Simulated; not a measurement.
# In3O2: a trial structure relaxed, part 3 of 3

Aim: relax In3O2 from this start, anti-corundum type (R-3c, No. 167), and see where it ends.

DFT PBE, scalar-relativistic, plane waves, PAW.

### Step 5. Full relaxation (candidate A)

File input.yaml:

```yaml
crystal:
  lattice:
    - [2.7549872488, 1.5905926297, 7.0778521562]
    - [-2.7549872488, 1.5905926297, 7.0778521562]
    - [0.0, -3.1811852594, 7.0778521562]
  atoms:
    - { symbol: In, position: [0.0825276387, 0.4174723613, 0.75] }
    - { symbol: In, position: [0.75, 0.0825276387, 0.4174723613] }
    - { symbol: In, position: [0.4174723613, 0.75, 0.0825276387] }
    - { symbol: In, position: [0.9174723613, 0.5825276387, 0.25] }
    - { symbol: In, position: [0.25, 0.9174723613, 0.5825276387] }
    - { symbol: In, position: [0.5825276387, 0.25, 0.9174723613] }
    - { symbol: O, position: [0.8133982826, 0.8133982826, 0.8133982826] }
    - { symbol: O, position: [0.6866017174, 0.6866017174, 0.6866017174] }
    - { symbol: O, position: [0.1866017174, 0.1866017174, 0.1866017174] }
    - { symbol: O, position: [0.3133982826, 0.3133982826, 0.3133982826] }
basis:
  ecutwfc: 420
kpoints:
  mp_grid: { grid: [12, 12, 12] }
hamiltonian:
  xc: pbe
scf:
  occupations: { method: gaussian, width: 0.1 }
output:
  forces: true
  stress: true
  eigenvalues: true
relax:
  adjacent_minimum: "off"
  f_tol: 0.01
  max_steps: 80
  cell: { stress_tol: 0.05 }
```

Started as:

```
dft run input.yaml --threads 1 --pin off --max-ram 2560MiB --backend cpu --events-out ev --progress --plain --runs-dir out
```

Log:

```text
Warning: RAYON_NUM_THREADS=1 ignored (pool sized by the plan → 1); use --threads N
Engine: dft, x86_64-unknown-linux-gnu
Pseudopotentials: kind: paw
Pseudopotential: In, paw, valence charge 13, recommended cutoff 420 eV (normal), In.paw
Pseudopotential: O, paw, valence charge 6, recommended cutoff 420 eV (normal), O.paw
Functional definition: PBE
  parameter kappa = 0.804
  parameter beta = 0.06672455060314922
  exchange = pbe_x(kappa = kappa, mu = beta*pi^2/3)
  correlation = pbe_c(beta = beta)
Crystal: 10 atoms, lattice volume = 186.094 Å³
Basis set: ecut = 420 eV, 3611 PW (Γ), exchange–correlation on 108×108×108 points (8 copies of the dense FFT grid, shifted against one another)
Bands: 62, of which v1, the nominal top of the filled ones, is band 51 counted from 1 (50 counted from 0)
Symmetry: 12 space group operations
Space group: R-3c (ITA 167), of the structure as read, at distance tolerance 5.7e-5 Å
k-points: 189 of 1728
Non-local potential: In, projectors of the file, l = 0: 2, l = 1: 2, l = 2: 2, l = 3: 2
Non-local potential: O, projectors of the file, l = 0: 2, l = 1: 2, l = 2: 1
PAW form: soft (Blöchl's): semilocal exchange-correlation on the pseudo side does not see the compensation charge
PAW one-centre angular grid: In, 590 points (default); XC on 64 Gauss nodes
PAW one-centre angular grid: O, 110 points (default); XC on 64 Gauss nodes
Initial density: superposition of atomic densities (neutral atoms: chi_scale 0, normalization atom), corrected by the library's trained network
Initial wavefunctions: pseudopotential atomic-orbital guess
Functional: x = pbe(κ = 0.804, μ = 0.2195149727645171), c = pbe(β = 0.06672455060314922)
SCF iter   1: F=—  HF=-35853.188637 eV  |F-HF|=—  |Δ(HF+E_count)|=         —  Δρ=2.95e-3  dr2=2.04e-2  ethr=1.77e-3  ⟨swp⟩=6.0  Hψ=42764  notcnv=0  defer=100
preconditioner: auto → Kerker (q_TF=auto, 2.468 Å⁻¹)  [metal: Δε(μ)=0.001 eV  Ē_g=14.467 eV  σ=0.100 eV  W_gap=0.01  n_scr=52 (ndim 8)  ℏωp=27.5 eV  f_vac=0.000  D(μ)=4.99/eV (n_scr^D=28)]
SCF iter   2: F=—  HF=-35853.186797 eV  |F-HF|=—  |Δ(HF+E_count)|=   1.84e-3  Δρ=1.71e-3  dr2=8.09e-3  ethr=2.00e-5  ⟨swp⟩=2.8  Hψ=23220  notcnv=0  defer=149
SCF iter   3: F=—  HF=-35853.185634 eV  |F-HF|=—  |Δ(HF+E_count)|=   1.16e-3  Δρ=4.04e-4  dr2=5.58e-4  ethr=7.93e-6  ⟨swp⟩=3.0  Hψ=20867  notcnv=0  defer=149
SCF iter   4: F=—  HF=-35853.185574 eV  |F-HF|=—  |Δ(HF+E_count)|=   5.99e-5  Δρ=1.21e-4  dr2=4.70e-5  ethr=5.47e-7  ⟨swp⟩=2.3  Hψ=16391  notcnv=0  defer=149
SCF iter   5: F=—  HF=-35853.185733 eV  |F-HF|=—  |Δ(HF+E_count)|=   1.59e-4  Δρ=4.21e-5  dr2=6.98e-6  ethr=4.61e-8  ⟨swp⟩=2.0  Hψ=14253  notcnv=0  defer=149
SCF iter   6: F=—  HF=-35853.185734 eV  |F-HF|=—  |Δ(HF+E_count)|=   7.64e-7  Δρ=1.72e-5  dr2=1.30e-6  ethr=6.84e-9  ⟨swp⟩=2.0  Hψ=14253  notcnv=0  defer=149
SCF iter   7: F=—  HF=-35853.185734 eV  |F-HF|=—  |Δ(HF+E_count)|=   3.27e-8  Δρ=5.91e-6  dr2=1.07e-7  ethr=1.27e-9  ⟨swp⟩=2.2  Hψ=15886  notcnv=0  defer=149
SCF iter   8: F=-35853.185734 eV  HF=-35853.185734 eV  |F-HF|=4.15e-10  |Δ(HF+E_count)|=   1.44e-8  Δρ=1.44e-6  dr2=4.43e-9  ethr=9.80e-11  ⟨swp⟩=9.3  Hψ=44027  notcnv=0
SCF 1 converged in 8 iterations: F = -35853.185734 eV  dr2 = 4.43e-9
relax step   1: F+E_penalty+E_count = -35853.18573372 eV  Δ(F+E_penalty+E_count) = +0.000e0 eV  max|allowed force component| = 3.693e-2 eV/Å  Δτ_max = 0.0000 Å  P = -0.093 GPa  Ω = 186.094 Å³  (8 SCF iters, dr2 threshold 1.00e-7 eV, accepted)
Crystal: 10 atoms, lattice volume = 186.311 Å³
Basis set: ecut = 420 eV, 3599 PW (Γ), exchange–correlation on 108×108×108 points (8 copies of the dense FFT grid, shifted against one another)
Initial density: handed on by an earlier stage of this run
Initial wavefunctions: those handed on with the density
iter 1 solved again at ethr=6.85e-7 eV; its pass at ethr=3.10e-3 eV (dr2=6.99e-4 eV) is discarded
SCF iter   1: F=—  HF=-35853.186463 eV  |F-HF|=—  |Δ(HF+E_count)|=         —  Δρ=8.60e-4  dr2=6.85e-4  ethr=6.85e-7  ⟨swp⟩=2.0  Hψ=59296  notcnv=0
preconditioner: auto → Kerker (q_TF=auto, 2.468 Å⁻¹)  [metal: Δε(μ)=0.004 eV  Ē_g=14.451 eV  σ=0.100 eV  W_gap=0.02  n_scr=52 (ndim 8)  ℏωp=27.5 eV  f_vac=0.000  D(μ)=5.03/eV (n_scr^D=28)]
SCF iter   2: F=—  HF=-35853.186357 eV  |F-HF|=—  |Δ(HF+E_count)|=   1.05e-4  Δρ=4.23e-4  dr2=2.17e-4  ethr=6.71e-7  ⟨swp⟩=1.0  Hψ=11718  notcnv=0
SCF iter   3: F=—  HF=-35853.186336 eV  |F-HF|=—  |Δ(HF+E_count)|=   2.09e-5  Δρ=8.49e-5  dr2=2.89e-5  ethr=2.12e-7  ⟨swp⟩=2.2  Hψ=21113  notcnv=0
SCF iter   4: F=—  HF=-35853.186487 eV  |F-HF|=—  |Δ(HF+E_count)|=   1.50e-4  Δρ=2.68e-5  dr2=3.14e-6  ethr=2.83e-8  ⟨swp⟩=2.0  Hψ=14588  notcnv=0
SCF iter   5: F=—  HF=-35853.186487 eV  |F-HF|=—  |Δ(HF+E_count)|=   1.67e-7  Δρ=9.56e-6  dr2=2.81e-7  ethr=3.08e-9  ⟨swp⟩=2.0  Hψ=14933  notcnv=0
SCF iter   6: F=-35853.186487 eV  HF=-35853.186487 eV  |F-HF|=9.21e-9  |Δ(HF+E_count)|=   8.23e-8  Δρ=3.03e-6  dr2=2.20e-8  ethr=8.94e-11  ⟨swp⟩=5.6  Hψ=39372  notcnv=0
SCF 2 converged in 6 iterations: F = -35853.186487 eV  dr2 = 2.20e-8
relax step   2: F+E_penalty+E_count = -35853.18648699 eV  Δ(F+E_penalty+E_count) = -7.533e-4 eV  max|allowed force component| = 3.479e-2 eV/Å  Δτ_max = 0.0077 Å  P = -0.040 GPa  Ω = 186.311 Å³  energy of the carried Pulay correction = -4.399e-4 eV  (6 SCF iters, dr2 threshold 9.12e-8 eV, accepted)
Crystal: 10 atoms, lattice volume = 187.132 Å³
Basis set: ecut = 420 eV, 3665 PW (Γ), exchange–correlation on 108×108×108 points (8 copies of the dense FFT grid, shifted against one another)
iter 1 solved again at ethr=2.66e-6 eV; its pass at ethr=3.10e-3 eV (dr2=2.71e-3 eV) is discarded
SCF iter   1: F=—  HF=-35853.184181 eV  |F-HF|=—  |Δ(HF+E_count)|=         —  Δρ=1.42e-3  dr2=2.73e-3  ethr=2.66e-6  ⟨swp⟩=3.1  Hψ=51669  notcnv=0
preconditioner: auto → Kerker (q_TF=auto, 2.466 Å⁻¹)  [metal: Δε(μ)=0.004 eV  Ē_g=14.454 eV  σ=0.100 eV  W_gap=0.02  n_scr=52 (ndim 8)  ℏωp=27.4 eV  f_vac=0.000  D(μ)=5.12/eV (n_scr^D=28)]
SCF iter   2: F=—  HF=-35853.183661 eV  |F-HF|=—  |Δ(HF+E_count)|=   5.21e-4  Δρ=5.93e-4  dr2=5.06e-4  ethr=2.66e-6  ⟨swp⟩=2.8  Hψ=20828  notcnv=0
SCF iter   3: F=—  HF=-35853.183578 eV  |F-HF|=—  |Δ(HF+E_count)|=   8.25e-5  Δρ=1.00e-4  dr2=2.11e-5  ethr=4.96e-7  ⟨swp⟩=3.0  Hψ=22070  notcnv=0
SCF iter   4: F=—  HF=-35853.183730 eV  |F-HF|=—  |Δ(HF+E_count)|=   1.52e-4  Δρ=2.17e-5  dr2=1.41e-6  ethr=2.07e-8  ⟨swp⟩=2.6  Hψ=21253  notcnv=0
SCF iter   5: F=—  HF=-35853.183730 eV  |F-HF|=—  |Δ(HF+E_count)|=   2.96e-8  Δρ=5.95e-6  dr2=1.43e-7  ethr=1.38e-9  ⟨swp⟩=2.5  Hψ=17583  notcnv=0
SCF iter   6: F=-35853.183730 eV  HF=-35853.183730 eV  |F-HF|=2.31e-9  |Δ(HF+E_count)|=   6.48e-9  Δρ=2.50e-6  dr2=2.41e-8  ethr=7.41e-11  ⟨swp⟩=5.9  Hψ=41804  notcnv=0
SCF 3 converged in 6 iterations: F = -35853.183730 eV  dr2 = 2.41e-8
relax step   3: F+E_penalty+E_count = -35853.18372967 eV  Δ(F+E_penalty+E_count) = +2.757e-3 eV  max|allowed force component| = 7.953e-2 eV/Å  Δτ_max = 0.0096 Å  P = +0.189 GPa  Ω = 187.132 Å³  energy of the carried Pulay correction = -2.094e-3 eV  (6 SCF iters, dr2 threshold 7.56e-8 eV, rejected (line search))
[... 13 lines left out ...]
relax step   4: F+E_penalty+E_count = -35853.18606585 eV  Δ(F+E_penalty+E_count) = +4.211e-4 eV  max|allowed force component| = 4.132e-3 eV/Å  Δτ_max = 0.0042 Å  P = -0.018 GPa  Ω = 186.776 Å³  energy of the carried Pulay correction = -1.379e-3 eV  (8 SCF iters, accepted)
[... 16 lines left out ...]
relax step   5: F+E_penalty+E_count = -35853.18773046 eV  Δ(F+E_penalty+E_count) = -1.665e-3 eV  max|allowed force component| = 4.197e-3 eV/Å  Δτ_max = 0.0000 Å  P = -0.006 GPa  Ω = 186.776 Å³  stress off target by 5.54e-2 GPa  SCF on the basis re-selected at this cell (its energy is not comparable with the rows above)  (8 SCF iters)
[... 12 lines left out ...]
relax step   6: F+E_penalty+E_count = -35853.18765357 eV  Δ(F+E_penalty+E_count) = +7.689e-5 eV  max|allowed force component| = 1.708e-3 eV/Å  Δτ_max = 0.0004 Å  P = +0.008 GPa  Ω = 186.821 Å³  energy of the carried Pulay correction = -1.186e-4 eV  (6 SCF iters, dr2 threshold 7.66e-9 eV, accepted)
iter 1 solved again at ethr=2.58e-8 eV; its pass at ethr=3.10e-3 eV (dr2=2.63e-5 eV) is discarded
SCF iter   1: F=—  HF=-35853.187610 eV  |F-HF|=—  |Δ(HF+E_count)|=         —  Δρ=4.64e-6  dr2=5.32e-9  ethr=2.58e-8  ⟨swp⟩=4.0  Hψ=77185  notcnv=0
SCF iter   2: F=—  HF=-35853.187763 eV  |F-HF|=—  |Δ(HF+E_count)|=   1.53e-4  Δρ=2.46e-6  dr2=1.59e-9  ethr=5.21e-12  ⟨swp⟩=3.0  Hψ=24288  notcnv=0
iter 3 did not close the SCF: its close was put off for the readings that it lacked (scf_convergence_deferred on its scf_iter line)
SCF iter   3: F=-35853.187763 eV  HF=-35853.187763 eV  |F-HF|=2.91e-11  |Δ(HF+E_count)|=   5.98e-9  Δρ=2.40e-7  dr2=8.69e-11  ethr=1.56e-12  ⟨swp⟩=2.0  Hψ=21381  notcnv=0
iter 4 did not close the SCF: its close was put off for the readings that it lacked (scf_convergence_deferred on its scf_iter line)
SCF iter   4: F=-35853.187763 eV  HF=-35853.187763 eV  |F-HF|=0.00e0  |Δ(HF+E_count)|=    0.00e0  Δρ=7.67e-8  dr2=2.42e-11  ethr=1.00e-12  ⟨swp⟩=1.0  Hψ=11718  notcnv=0
iter 5 did not close the SCF: its close was put off for the readings that it lacked (scf_convergence_deferred on its scf_iter line)
SCF iter   5: F=-35853.187763 eV  HF=-35853.187763 eV  |F-HF|=7.28e-12  |Δ(HF+E_count)|=  1.46e-11  Δρ=4.09e-8  dr2=6.26e-12  ethr=1.00e-12  ⟨swp⟩=1.0  Hψ=11718  notcnv=0
iter 6 did not close the SCF: its close was put off for the readings that it lacked (scf_convergence_deferred on its scf_iter line)
SCF iter   6: F=-35853.187763 eV  HF=-35853.187763 eV  |F-HF|=1.46e-11  |Δ(HF+E_count)|=  2.18e-11  Δρ=1.97e-8  dr2=5.22e-13  ethr=1.00e-12  ⟨swp⟩=1.0  Hψ=11718  notcnv=0
SCF iter   7: F=-35853.187763 eV  HF=-35853.187763 eV  |F-HF|=7.28e-12  |Δ(HF+E_count)|=  7.28e-12  Δρ=3.26e-9  dr2=3.22e-14  ethr=1.00e-12  ⟨swp⟩=1.6  Hψ=24402  notcnv=0
SCF 7 converged in 7 iterations: F = -35853.187763 eV  dr2 = 3.22e-14
relax step   7: F+E_penalty+E_count = -35853.18776290 eV  Δ(F+E_penalty+E_count) = -1.093e-4 eV  max|allowed force component| = 1.741e-3 eV/Å  Δτ_max = 0.0000 Å  P = +0.008 GPa  Ω = 186.821 Å³  stress off target by 9.82e-3 GPa  SCF on the basis re-selected at this cell (its energy is not comparable with the rows above)  (7 SCF iters)
basis re-selected at this cell: Δ(F+E_penalty+E_count) = -1.093e-4 eV, ΔP = +0.000 GPa vs the last step (what re-selecting the basis moved, of the pressure what is left beyond the Pulay correction that the steps carried, after the strain that the cell walked since its last selection, with what the two solves' SCF thresholds leave and, on support functions, any second-order correction that the steps lacked; it is no measure of the basis error at this ecutwfc). This SCF's stress stands 9.82e-3 GPa from its target on what of the cell is left free (relax.cell.stress_tol is 5.00e-2 GPa) and its largest allowed force component is 1.74e-3 eV/Å (relax.f_tol is 1.00e-2 eV/Å): within both
SCF converged after 7 iterations
Free energy (F): -35853.187763 eV
Harris-Foulkes:  -35853.187763 eV  (|F-HF|=7.28e-12)
Internal energy: -35853.162433 eV  (E = F + TS)
E sigma→0 (E₀):  -35853.175098 eV
Entropy (-TS):   -0.025329 eV (-2.533 meV/atom)
Fermi energy:    9.217550 eV
--- Per-component energies (eV) ---
  E_band       = -169.134316
  E_kinetic    = 2145.151248
  E_local      = -8085.182318  (includes V_loc(G=0)·N_el)
  E_nonlocal   = 2397.596251
  E_hartree    = 3148.497973
  E_xc         = -1585.124912
  E_vxc        = -969.435242  (∫ρ·V_xc dr)
  E_paw        = -25556.193710  (= ΣΔE_a)
  E_vpaw       = -1954.269744  (= ΣTr[D̂ρ^β])
  E_aug_tail   = 0.009553  (compensation charges beyond the density's cutoff)
  E_ewald      = -8317.916517
  E_smearing   = -0.025329  (= −TS)
  E_closure    = -0.000000  (closes the sum)
  Σ components = -35853.187763   (vs F -35853.187763, Δ=0.00e0)
--- Forces (eV/Å), atoms counted from 1 ---
  atom   1  In     0.00137967    -0.00000000    -0.00000000
  atom   2  In    -0.00068984     0.00119483    -0.00000000
  atom   3  In    -0.00068984    -0.00119483     0.00000000
  atom   4  In    -0.00137967     0.00000000     0.00000000
  atom   5  In     0.00068984    -0.00119483     0.00000000
  atom   6  In     0.00068984     0.00119483    -0.00000000
  atom   7  O      0.00000000    -0.00000000    -0.00174123
  atom   8  O     -0.00000000     0.00000000     0.00174123
  atom   9  O      0.00000000     0.00000000     0.00174123
  atom  10  O      0.00000000    -0.00000000    -0.00174123
  max |Σ_I F_I| component: 5.53e-17 eV/Å
--- Stress (GPa, compression-positive) ---
        0.009816       0.000000      -0.000000
        0.000000       0.009816       0.000000
       -0.000000       0.000000       0.004547
  P = ⅓ Tr σ = 0.0081 GPa (0.081 kbar)
--- Band table (eV; the first three rows and the last of 189) ---
  k-point 0: bands = ["-9.0753", "-8.7827", "-8.5121", "-8.4051", "-5.2068", "-5.1770", "-5.1306", "-5.1306", "-5.1270", "-5.1270", "-5.0515", "-5.0515", "-5.0477", "-5.0477", "-5.0379", "-5.0134", "-4.9559", "-4.9559", "-4.9477", "-4.9477", "-4.9356", "-4.9348", "-4.8487", "-4.8487", "-4.8278", "-4.8278", "-4.8200", "-4.8200", "-4.8088", "-4.8088", "-4.7891", "-4.5919", "-4.5850", "-4.2657", "2.0063", "2.9010", "4.1142", "4.1142", "5.0851", "5.0851", "5.0963", "5.6861", "5.6861", "6.2960", "6.2960", "6.4549", "6.8867", "7.4800", "8.2959", "9.0279", "9.0279", "9.7307", "9.7307", "10.7875", "11.5151", "11.9072", "11.9072", "12.9270", "12.9270", "14.2780", "14.2780", "15.2238"]
  k-point 1: bands = ["-9.0691", "-8.7866", "-8.5110", "-8.4079", "-5.2001", "-5.1710", "-5.1319", "-5.1288", "-5.1209", "-5.1178", "-5.0669", "-5.0625", "-5.0486", "-5.0454", "-5.0193", "-5.0112", "-5.0104", "-5.0032", "-4.9667", "-4.9500", "-4.8865", "-4.8859", "-4.8513", "-4.8494", "-4.8395", "-4.8330", "-4.8261", "-4.8228", "-4.8173", "-4.8051", "-4.7549", "-4.5967", "-4.5673", "-4.2701", "2.0304", "2.8627", "4.0908", "4.0995", "4.8996", "4.9731", "5.3022", "5.7083", "5.7856", "6.2249", "6.3247", "6.4781", "6.8063", "7.4760", "8.3322", "9.0427", "9.1264", "9.3262", "9.7470", "11.1778", "11.6411", "11.9225", "12.0531", "12.8015", "12.9717", "14.0621", "14.3064", "15.2601"]
  k-point 2: bands = ["-9.0512", "-8.7982", "-8.5080", "-8.4161", "-5.1835", "-5.1570", "-5.1365", "-5.1360", "-5.1033", "-5.1021", "-5.0873", "-5.0857", "-5.0747", "-5.0729", "-5.0243", "-5.0219", "-5.0119", "-4.9899", "-4.9731", "-4.9524", "-4.8873", "-4.8748", "-4.8697", "-4.8671", "-4.8396", "-4.8312", "-4.8118", "-4.8102", "-4.8028", "-4.7944", "-4.7170", "-4.5997", "-4.5360", "-4.2832", "2.1004", "2.7698", "4.0127", "4.0641", "4.7094", "4.7565", "5.4393", "5.8757", "5.9542", "6.1148", "6.3947", "6.5311", "6.6001", "7.4641", "8.3455", "8.7198", "9.1183", "9.4394", "9.7804", "11.3216", "11.9479", "12.3156", "12.4093", "12.6207", "13.1433", "13.8064", "14.3854", "15.2578"]
  k-point 188: bands = ["-8.9423", "-8.9423", "-8.4489", "-8.4489", "-5.1911", "-5.1911", "-5.1273", "-5.1273", "-5.1273", "-5.1273", "-5.0455", "-5.0455", "-5.0455", "-5.0455", "-5.0154", "-5.0154", "-4.9550", "-4.9550", "-4.9550", "-4.9550", "-4.9378", "-4.9378", "-4.8398", "-4.8398", "-4.8398", "-4.8398", "-4.8156", "-4.8156", "-4.8156", "-4.8156", "-4.7506", "-4.7506", "-4.3709", "-4.3709", "2.4537", "2.4537", "4.4013", "4.4013", "4.4013", "4.4013", "5.3423", "5.3423", "6.3288", "6.3288", "6.3288", "6.3288", "7.5646", "7.5646", "9.1052", "9.1052", "9.1052", "9.1052", "9.7340", "9.7340", "12.1461", "12.1461", "12.3834", "12.3834", "12.3834", "12.3834", "15.4454", "15.4454"]
--- Relaxed structure (5 steps of the walk, 4 accepted, 2 SCFs on fresh bases) ---
  F+E_penalty+E_count = -35853.18776290 eV   max|allowed force component| = 1.741e-3 eV/Å   (the final SCF, on the basis selected at the relaxed cell)
  cell:  # Å, volume = 186.8209 Å³
    - [2.7505831163665184, 1.588049902662649, 7.128289299819294]
    - [-2.7505831163665184, 1.588049902662649, 7.128289299819294]
    - [1.0551804257849517e-34, -3.1760998053252987, 7.128289299819294]
  atoms:
    - { symbol: In, position: [0.08205336058127244, 0.41794663941872773, 0.7500000000000001] }
    - { symbol: In, position: [0.7500000000000001, 0.08205336058127244, 0.41794663941872773] }
    - { symbol: In, position: [0.4179466394187277, 0.75, 0.0820533605812725] }
    - { symbol: In, position: [0.9179466394187279, 0.5820533605812725, 0.2500000000000001] }
    - { symbol: In, position: [0.2500000000000001, 0.9179466394187278, 0.5820533605812723] }
    - { symbol: In, position: [0.5820533605812725, 0.25000000000000017, 0.9179466394187276] }
    - { symbol: O, position: [0.8128193732634602, 0.8128193732634602, 0.8128193732634602] }
    - { symbol: O, position: [0.6871806267365401, 0.6871806267365401, 0.6871806267365401] }
    - { symbol: O, position: [0.18718062673654007, 0.18718062673654007, 0.18718062673654004] }
    - { symbol: O, position: [0.3128193732634601, 0.3128193732634601, 0.3128193732634601] }
```

Run time: 17 min. Hardware: 1 thread of Intel Xeon Platinum 8375C at 2.90GHz (Ice Lake), shared host; peak memory 1.6 GiB.

Step by step:

| step | E - E(step 1) (eV/cell) | largest force component (eV/Å) | pressure (GPa) | volume (Å³) |
| --- | --- | --- | --- | --- |
| 1 | 0.0000 | 0.0369 | -0.09 | 186.09 |
| 2 | -0.0008 | 0.0348 | -0.04 | 186.31 |
| 3 | 0.0020 | 0.0795 | 0.19 | 187.13 |
| 4 | -0.0003 | 0.0041 | -0.02 | 186.78 |
| 5 | -0.0020 | 0.0042 | -0.01 | 186.78 |
| 6 | -0.0019 | 0.0017 | 0.01 | 186.82 |
| 7 | -0.0020 | 0.0017 | 0.01 | 186.82 |

Step 1 is the start. Steps 5, 7 each repeat the geometry before them on a plane-wave basis chosen anew, so the energy can jump there without any move. Step 3 was tried and not accepted.

Lengths and angles in the start's conventional setting:

|  | before | after | change |
| --- | --- | --- | --- |
| a (Å) | 5.510 | 5.501 | -0.2 % |
| b (Å) | 5.510 | 5.501 | -0.2 % |
| c (Å) | 21.234 | 21.385 | +0.7 % |
| volume (Å³/atom) | 18.61 | 18.68 | +0.4 % |
| shortest distance (Å) | 2.274 | 2.267 | -0.3 % |
| space group (0.01 Å) | R-3c | R-3c | same |

Forces and stress were held to the start's 12 operations: a distortion of lower symmetry was not tested.

### Step 6. What came out

What follows sums up all 3 parts.

Formation energies count from the elements, computed with the same settings in runs not shown here.

Rows marked E are candidates relaxed earlier by the same steps.

| candidate | start | space group at the end | atoms | volume (Å³/atom) | energy above the lowest (meV/atom) | gap on the mesh (eV) | formation energy (eV/atom) |
| --- | --- | --- | --- | --- | --- | --- | --- |
| E1 | anti-A-type sesquioxide type (P-3m1, No. 164) | P-3m1 | 5 | 18.67 | 0.0 | 0.00 | -0.867 |
| A | anti-corundum type (R-3c, No. 167) | R-3c | 10 | 18.68 | 244.3 | 0.00 | -0.623 |

**Reading.** E1 (P-3m1) is lowest, 244 meV/atom under A. The ranking holds among these candidates alone. With -0.87 eV/atom the lowest lies under the elements, which doesn't yet make it stable against other compounds of them. The final runs have no spin polarisation, so no magnetic state was tried and one may lie lower.
